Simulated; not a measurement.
# LiBe: from a guess to a relaxed structure, part 2 of 2

Aim: relax a trial structure of LiBe and see where it ends.

DFT PBE, scalar-relativistic, plane waves, PAW. Earlier steps stand in the parts before.

## (4) Full relaxation

The end of the coarse run is made exact in the group found at a tolerance of 0.06 Å and reduced to its primitive cell, now 4 atoms.

Contents of input.yaml:

```yaml
crystal:
  lattice:
    - [1.1733904072, -4.900057511, 0.0]
    - [1.1733904072, 4.900057511, 0.0]
    - [0.0, 0.0, 3.9876895024]
  atoms:
    - { symbol: Li, position: [0.8263063302, 0.1736936698, 0.75] }
    - { symbol: Li, position: [0.1736936698, 0.8263063302, 0.25] }
    - { symbol: Be, position: [0.5531591659, 0.4468408341, 0.75] }
    - { symbol: Be, position: [0.4468408341, 0.5531591659, 0.25] }
basis:
  ecutwfc: 420
kpoints:
  mp_grid: { grid: [20, 20, 12] }
hamiltonian:
  xc: pbe
scf:
  occupations: { method: gaussian, width: 0.1 }
output:
  forces: true
  stress: true
  eigenvalues: true
relax:
  adjacent_minimum: "off"
  f_tol: 0.01
  max_steps: 80
  cell: { stress_tol: 0.05 }
```

The run is started by

```
$ dft run input.yaml --threads 1 --pin off --max-ram 2560MiB --backend cpu --events-out ev --progress --plain --runs-dir out
```

Standard output:

```text
Warning: RAYON_NUM_THREADS=1 ignored (pool sized by the plan → 1); use --threads N
basis.fft_grid_basis auto: the FFT boxes are laid along the combinations [[1, 1, 0], [0, 1, 0], [0, 0, 1]] of the cell's own vectors, 2.347, 5.039 and 3.988 Å long. The dense box has 16×36×27 points. Along the cell's own vectors, as sized, it would have 36×36×27, 2.25 times as many. Of the 8 symmetry operations that the crystal satisfies within crystal.symmetry.tolerance (time reversal apart; of a slab, those that keep its plane) the dense box along the cell's own vectors carries 8, and the one as laid loses 4 of those. basis.fft_grid_basis: typed keeps the cell's own vectors: state it where this run's energies or levels are differenced outside the engine with another run's, or held beside a run that keeps those vectors.
Engine: dft, aarch64-unknown-linux-gnu
Pseudopotentials: kind: paw
Pseudopotential: Li, paw, valence charge 3, recommended cutoff 420 eV (normal), Li.paw
Pseudopotential: Be, paw, valence charge 2, recommended cutoff 420 eV (normal), Be.paw
Functional definition: PBE
  parameter kappa = 0.804
  parameter beta = 0.06672455060314922
  exchange = pbe_x(kappa = kappa, mu = beta*pi^2/3)
  correlation = pbe_c(beta = beta)
Crystal: 4 atoms, lattice volume = 45.856 Å³
Basis set: ecut = 420 eV, 907 PW (Γ), FFT grids on a1+a2, a2, a3, exchange–correlation on 32×72×54 points (8 copies of the dense FFT grid, shifted against one another)
Bands: 9, of which v1, the nominal top of the filled ones, is band 5 counted from 1 (4 counted from 0)
Symmetry: 8 space group operations
Space group: Cmcm (ITA 63), of the structure as read, at distance tolerance 3.6e-5 Å
k-points: 777 of 4800
Non-local potential: Li, projectors of the file, l = 0: 3, l = 1: 2, l = 2: 1
Non-local potential: Be, projectors of the file, l = 0: 2, l = 1: 2, l = 2: 1
PAW form: soft (Blöchl's): semilocal exchange-correlation on the pseudo side does not see the compensation charge
PAW one-centre angular grid: Li, 110 points (default); XC on 64 Gauss nodes
PAW one-centre angular grid: Be, 110 points (default); XC on 64 Gauss nodes
Initial density: superposition of atomic densities (neutral atoms: chi_scale 0, normalization atom), corrected by the library's trained network
Initial wavefunctions: pseudopotential atomic-orbital guess
Functional: x = pbe(κ = 0.804, μ = 0.2195149727645171), c = pbe(β = 0.06672455060314922)
SCF iter   1: F=—  HF=-593.829110 eV  |F-HF|=—  |Δ(HF+E_count)|=         —  Δρ=1.57e-3  dr2=3.44e-3  ethr=1.77e-3  ⟨swp⟩=5.0  Hψ=48214  notcnv=0
preconditioner: auto → none  [metal: Δε(μ)=0.016 eV  Ē_g=6.678 eV  σ=0.100 eV  W_gap=0.09  n_scr=8 (ndim 8)  ℏωp=13.4 eV  f_vac=0.000  D(μ)=1.06/eV (n_scr^D=8)  sad-step TF]
SCF iter   2: F=—  HF=-593.828507 eV  |F-HF|=—  |Δ(HF+E_count)|=   6.03e-4  Δρ=9.82e-4  dr2=1.29e-3  ethr=3.44e-5  ⟨swp⟩=1.0  Hψ=13209  notcnv=0
SCF iter   3: F=—  HF=-593.828201 eV  |F-HF|=—  |Δ(HF+E_count)|=   3.07e-4  Δρ=1.32e-4  dr2=3.15e-5  ethr=1.29e-5  ⟨swp⟩=2.0  Hψ=8721  notcnv=0
SCF iter   4: F=—  HF=-593.828168 eV  |F-HF|=—  |Δ(HF+E_count)|=   3.25e-5  Δρ=3.38e-5  dr2=3.98e-7  ethr=3.15e-7  ⟨swp⟩=2.1  Hψ=8421  notcnv=0
iter 5 did not close the SCF: its close was put off for the readings that it lacked (scf_convergence_deferred on its scf_iter line)
SCF iter   5: F=-593.828168 eV  HF=-593.828168 eV  |F-HF|=2.12e-9  |Δ(HF+E_count)|=   1.64e-7  Δρ=5.26e-6  dr2=1.06e-8  ethr=3.98e-9  ⟨swp⟩=2.4  Hψ=10598  notcnv=0
SCF iter   6: F=-593.828168 eV  HF=-593.828168 eV  |F-HF|=1.18e-10  |Δ(HF+E_count)|=   5.62e-9  Δρ=5.42e-7  dr2=2.48e-10  ethr=1.06e-10  ⟨swp⟩=1.6  Hψ=22568  notcnv=0
SCF 1 converged in 6 iterations: F = -593.828168 eV  dr2 = 2.48e-10
relax step   1: F+E_penalty+E_count = -593.82816837 eV  Δ(F+E_penalty+E_count) = +0.000e0 eV  max|allowed force component| = 5.735e-2 eV/Å  Δτ_max = 0.0000 Å  P = +0.054 GPa  Ω = 45.856 Å³  (6 SCF iters, dr2 threshold 1.00e-7 eV, accepted)
Crystal: 4 atoms, lattice volume = 45.883 Å³
Initial density: handed on by an earlier stage of this run
Initial wavefunctions: those handed on with the density
iter 1 solved again at ethr=1.95e-5 eV; its pass at ethr=3.10e-3 eV (dr2=1.95e-3 eV) is discarded
SCF iter   1: F=—  HF=-593.830475 eV  |F-HF|=—  |Δ(HF+E_count)|=         —  Δρ=1.02e-3  dr2=1.99e-3  ethr=1.95e-5  ⟨swp⟩=1.0  Hψ=53440  notcnv=0
preconditioner: auto → none  [metal: Δε(μ)=0.005 eV  Ē_g=6.673 eV  σ=0.100 eV  W_gap=0.03  n_scr=8 (ndim 8)  ℏωp=13.4 eV  f_vac=0.000  D(μ)=1.02/eV (n_scr^D=4)]
SCF iter   2: F=—  HF=-593.829990 eV  |F-HF|=—  |Δ(HF+E_count)|=   4.85e-4  Δρ=3.98e-4  dr2=3.33e-4  ethr=1.95e-5  ⟨swp⟩=2.0  Hψ=8462  notcnv=0
SCF iter   3: F=—  HF=-593.829869 eV  |F-HF|=—  |Δ(HF+E_count)|=   1.22e-4  Δρ=1.15e-4  dr2=6.85e-6  ethr=3.33e-6  ⟨swp⟩=2.0  Hψ=8244  notcnv=0
SCF iter   4: F=-593.829868 eV  HF=-593.829868 eV  |F-HF|=1.19e-7  |Δ(HF+E_count)|=   9.65e-7  Δρ=2.30e-5  dr2=1.08e-7  ethr=4.00e-9  ⟨swp⟩=2.4  Hψ=23999  notcnv=0
SCF 2 converged in 4 iterations: F = -593.829868 eV  dr2 = 1.08e-7
relax step   2: F+E_penalty+E_count = -593.82986785 eV  Δ(F+E_penalty+E_count) = -1.699e-3 eV  max|allowed force component| = 3.428e-2 eV/Å  Δτ_max = 0.0172 Å  P = -0.081 GPa  Ω = 45.883 Å³  energy of the carried Pulay correction = -2.748e-6 eV  (4 SCF iters, dr2 threshold 4.00e-7 eV, accepted)
Crystal: 4 atoms, lattice volume = 45.898 Å³
iter 1 solved again at ethr=3.07e-6 eV; its pass at ethr=3.10e-3 eV (dr2=3.07e-4 eV) is discarded
SCF iter   1: F=—  HF=-593.830294 eV  |F-HF|=—  |Δ(HF+E_count)|=         —  Δρ=3.64e-4  dr2=3.14e-4  ethr=3.07e-6  ⟨swp⟩=1.1  Hψ=51255  notcnv=0
preconditioner: auto → none  [metal: Δε(μ)=0.004 eV  Ē_g=6.680 eV  σ=0.100 eV  W_gap=0.02  n_scr=8 (ndim 8)  ℏωp=13.4 eV  f_vac=0.000  D(μ)=1.02/eV (n_scr^D=4)]
SCF iter   2: F=—  HF=-593.830219 eV  |F-HF|=—  |Δ(HF+E_count)|=   7.46e-5  Δρ=1.62e-4  dr2=5.48e-5  ethr=3.07e-6  ⟨swp⟩=2.0  Hψ=8542  notcnv=0
SCF iter   3: F=—  HF=-593.830175 eV  |F-HF|=—  |Δ(HF+E_count)|=   4.43e-5  Δρ=3.74e-5  dr2=5.28e-7  ethr=5.48e-7  ⟨swp⟩=2.0  Hψ=8256  notcnv=0
SCF iter   4: F=-593.830175 eV  HF=-593.830175 eV  |F-HF|=9.21e-10  |Δ(HF+E_count)|=   8.14e-8  Δρ=3.43e-6  dr2=3.61e-9  ethr=2.09e-9  ⟨swp⟩=5.0  Hψ=32406  notcnv=0
SCF 3 converged in 4 iterations: F = -593.830175 eV  dr2 = 3.61e-9
relax step   3: F+E_penalty+E_count = -593.83017470 eV  Δ(F+E_penalty+E_count) = -3.069e-4 eV  max|allowed force component| = 1.925e-3 eV/Å  Δτ_max = 0.0069 Å  P = -0.062 GPa  Ω = 45.898 Å³  energy of the carried Pulay correction = -4.180e-6 eV  (4 SCF iters, dr2 threshold 2.09e-7 eV, accepted)
Crystal: 4 atoms, lattice volume = 45.866 Å³
iter 1 solved again at ethr=2.63e-8 eV; its pass at ethr=3.10e-3 eV (dr2=2.63e-6 eV) is discarded
SCF iter   1: F=—  HF=-593.830221 eV  |F-HF|=—  |Δ(HF+E_count)|=         —  Δρ=4.21e-5  dr2=2.65e-6  ethr=2.63e-8  ⟨swp⟩=1.9  Hψ=52859  notcnv=0
preconditioner: auto → none  [metal: Δε(μ)=0.009 eV  Ē_g=6.681 eV  σ=0.100 eV  W_gap=0.05  n_scr=8 (ndim 8)  ℏωp=13.4 eV  f_vac=0.000  D(μ)=1.02/eV (n_scr^D=4)]
SCF iter   2: F=—  HF=-593.830192 eV  |F-HF|=—  |Δ(HF+E_count)|=   2.93e-5  Δρ=1.74e-5  dr2=4.44e-7  ethr=2.63e-8  ⟨swp⟩=2.1  Hψ=8811  notcnv=0
SCF iter   3: F=-593.830192 eV  HF=-593.830192 eV  |F-HF|=1.25e-8  |Δ(HF+E_count)|=   1.26e-7  Δρ=7.39e-6  dr2=2.25e-8  ethr=3.20e-10  ⟨swp⟩=2.7  Hψ=23188  notcnv=0
SCF 4 converged in 3 iterations: F = -593.830192 eV  dr2 = 2.25e-8
relax step   4: F+E_penalty+E_count = -593.83019190 eV  Δ(F+E_penalty+E_count) = -1.720e-5 eV  max|allowed force component| = 4.544e-4 eV/Å  Δτ_max = 0.0003 Å  P = -0.029 GPa  Ω = 45.866 Å³  energy of the carried Pulay correction = -9.735e-7 eV  (3 SCF iters, dr2 threshold 3.20e-8 eV, accepted)
Initial wavefunctions: pseudopotential atomic-orbital guess (no wavefunctions were taken with the density)
iter 1 solved again at ethr=1.67e-8 eV; its pass at ethr=3.10e-3 eV (dr2=1.67e-6 eV) is discarded
SCF iter   1: F=—  HF=-593.830222 eV  |F-HF|=—  |Δ(HF+E_count)|=         —  Δρ=3.48e-5  dr2=3.62e-8  ethr=1.67e-8  ⟨swp⟩=2.2  Hψ=64405  notcnv=0
SCF iter   2: F=—  HF=-593.830195 eV  |F-HF|=—  |Δ(HF+E_count)|=   2.66e-5  Δρ=1.73e-5  dr2=6.36e-9  ethr=3.62e-10  ⟨swp⟩=2.0  Hψ=10938  notcnv=0
SCF iter   3: F=—  HF=-593.830196 eV  |F-HF|=—  |Δ(HF+E_count)|=   5.91e-7  Δρ=3.16e-6  dr2=2.26e-9  ethr=6.36e-11  ⟨swp⟩=2.7  Hψ=10473  notcnv=0
SCF iter   4: F=-593.830196 eV  HF=-593.830196 eV  |F-HF|=3.17e-9  |Δ(HF+E_count)|=   1.49e-8  Δρ=1.25e-6  dr2=3.16e-11  ethr=1.00e-12  ⟨swp⟩=2.9  Hψ=23699  notcnv=0
SCF 5 converged in 4 iterations: F = -593.830196 eV  dr2 = 3.16e-11
relax step   5: F+E_penalty+E_count = -593.83019571 eV  Δ(F+E_penalty+E_count) = -3.817e-6 eV  max|allowed force component| = 4.663e-4 eV/Å  Δτ_max = 0.0000 Å  P = -0.028 GPa  Ω = 45.866 Å³  stress off target by 4.74e-2 GPa  SCF on the basis re-selected at this cell (its energy is not comparable with the rows above)  (4 SCF iters)
basis re-selected at this cell: Δ(F+E_penalty+E_count) = -3.817e-6 eV, ΔP = +0.000 GPa vs the last step (what re-selecting the basis moved, of the pressure what is left beyond the Pulay correction that the steps carried, after the strain that the cell walked since its last selection, with what the two solves' SCF thresholds leave and, on support functions, any second-order correction that the steps lacked; it is no measure of the basis error at this ecutwfc). This SCF's stress stands 4.74e-2 GPa from its target on what of the cell is left free (relax.cell.stress_tol is 5.00e-2 GPa) and its largest allowed force component is 4.66e-4 eV/Å (relax.f_tol is 1.00e-2 eV/Å): within both
SCF converged after 4 iterations
Free energy (F): -593.830196 eV
Harris-Foulkes:  -593.830196 eV  (|F-HF|=3.17e-9)
Internal energy: -593.825102 eV  (E = F + TS)
E sigma→0 (E₀):  -593.827649 eV
Entropy (-TS):   -0.005094 eV (-1.274 meV/atom)
Fermi energy:    3.679868 eV
--- Per-component energies (eV) ---
  E_band       = -161.582703
  E_kinetic    = 81.030856
  E_local      = -236.333694  (includes V_loc(G=0)·N_el)
  E_nonlocal   = -56.632556
  E_hartree    = 72.437808
  E_xc         = -58.737517
  E_vxc        = -66.341555  (∫ρ·V_xc dr)
  E_paw        = -161.186973  (= ΣΔE_a)
  E_vpaw       = -28.181401  (= ΣTr[D̂ρ^β])
  E_aug_tail   = 0.000033  (compensation charges beyond the density's cutoff)
  E_ewald      = -234.403058
  E_smearing   = -0.005094  (= −TS)
  E_closure    = 0.000000  (closes the sum)
  Σ components = -593.830196   (vs F -593.830196, Δ=0.00e0)
--- Forces (eV/Å), atoms counted from 1 ---
  atom   1  Li    -0.00000000     0.00046630    -0.00000000
  atom   2  Li     0.00000000    -0.00046630     0.00000000
  atom   3  Be     0.00000000    -0.00009854     0.00000000
  atom   4  Be    -0.00000000     0.00009854    -0.00000000
  max |Σ_I F_I| component: 1.73e-18 eV/Å
--- Stress (GPa, compression-positive) ---
       -0.047392       0.000000      -0.000000
        0.000000      -0.019124      -0.000000
       -0.000000      -0.000000      -0.018468
  P = ⅓ Tr σ = -0.0283 GPa (-0.283 kbar)
--- Band table (eV; the first three rows and the last of 777) ---
  k-point 0: bands = ["-41.8242", "-41.7816", "-3.4021", "1.5335", "2.0965", "2.1434", "6.5056", "8.7841", "9.2606"]
  k-point 1: bands = ["-41.8235", "-41.7823", "-3.3546", "1.4832", "1.9315", "2.1049", "6.8771", "8.5312", "9.0644"]
  k-point 2: bands = ["-41.8213", "-41.7844", "-3.2121", "1.0527", "1.7681", "2.1266", "7.6888", "8.0162", "8.7428"]
  k-point 776: bands = ["-41.8026", "-41.8026", "-1.4672", "-1.4672", "1.1781", "1.1781", "10.2533", "10.2533", "11.6987"]
--- Relaxed structure (4 steps of the walk, 4 accepted, 1 SCFs on fresh bases) ---
  F+E_penalty+E_count = -593.83019571 eV   max|allowed force component| = 4.663e-4 eV/Å   (the final SCF, on the basis selected at the relaxed cell)
  cell:  # Å, volume = 45.8656 Å³
    - [1.1674957280396563, -4.9373245023294645, 0.0]
    - [1.1674957280396563, 4.9373245023294645, 0.0]
    - [0.0, 0.0, 3.9784180760198065]
  atoms:
    - { symbol: Li, position: [0.8252865244323773, 0.17471347556762257, 0.7500000000000001] }
    - { symbol: Li, position: [0.17471347556762257, 0.8252865244323773, 0.25000000000000006] }
    - { symbol: Be, position: [0.5529368201974475, 0.4470631798025524, 0.7500000000000001] }
    - { symbol: Be, position: [0.4470631798025524, 0.5529368201974475, 0.25000000000000006] }
```

Run time: 2 min. Hardware: 1 thread of Arm Neoverse V1, shared host; peak memory 0.64 GiB.

The steps of the relaxation:

| step | E - E(step 1) (eV/cell) | largest force component (eV/Å) | pressure (GPa) | volume (Å³) |
| --- | --- | --- | --- | --- |
| 1 | 0.0000 | 0.0574 | 0.05 | 45.86 |
| 2 | -0.0017 | 0.0343 | -0.08 | 45.88 |
| 3 | -0.0020 | 0.0019 | -0.06 | 45.90 |
| 4 | -0.0020 | 0.0005 | -0.03 | 45.87 |
| 5 | -0.0020 | 0.0005 | -0.03 | 45.87 |

Step 1 is the start. Step 5 repeats the geometry before it on a plane-wave basis chosen anew for that cell, so its energy need not be comparable with the rows above.

Lengths and angles in the start's conventional setting:

|  | before | after | change |
| --- | --- | --- | --- |
| a (Å) | 2.347 | 2.335 | -0.5 % |
| b (Å) | 9.800 | 9.875 | +0.8 % |
| c (Å) | 3.988 | 3.978 | -0.2 % |
| volume (Å³/atom) | 11.46 | 11.47 | 0.0 % |
| shortest distance (Å) | 2.250 | 2.247 | -0.1 % |
| space group (0.01 Å) | Cmcm | Cmcm | same |

Forces and stress were held to the start's 8 operations: a distortion of lower symmetry was not tested.

## (5) Results

This closing draws on all 2 parts. Changes of volume or cell count from the first structure of part 1.

| quantity | value |
| --- | --- |
| symmetry at the end (tolerance 0.05 Å) | space group Cmcm (No. 63) |
| conventional cell | a = 2.335 Å, b = 9.875 Å, c = 3.978 Å, α = 90.00°, β = 90.00°, γ = 90.00° |
| volume | 11.47 Å³/atom |
| energy over the elements | +0.27 eV/atom |
| gap on the mesh | none (metal) |

**Reading.** The symmetry goes from space group Pnnm (No. 58) to space group Cmcm (No. 63), and the volume per atom grows by 30.8 % from the first guess. With a positive formation energy it can't be a ground state. No finished test with a distortion of lower symmetry is shown, so the end may be a saddle point.
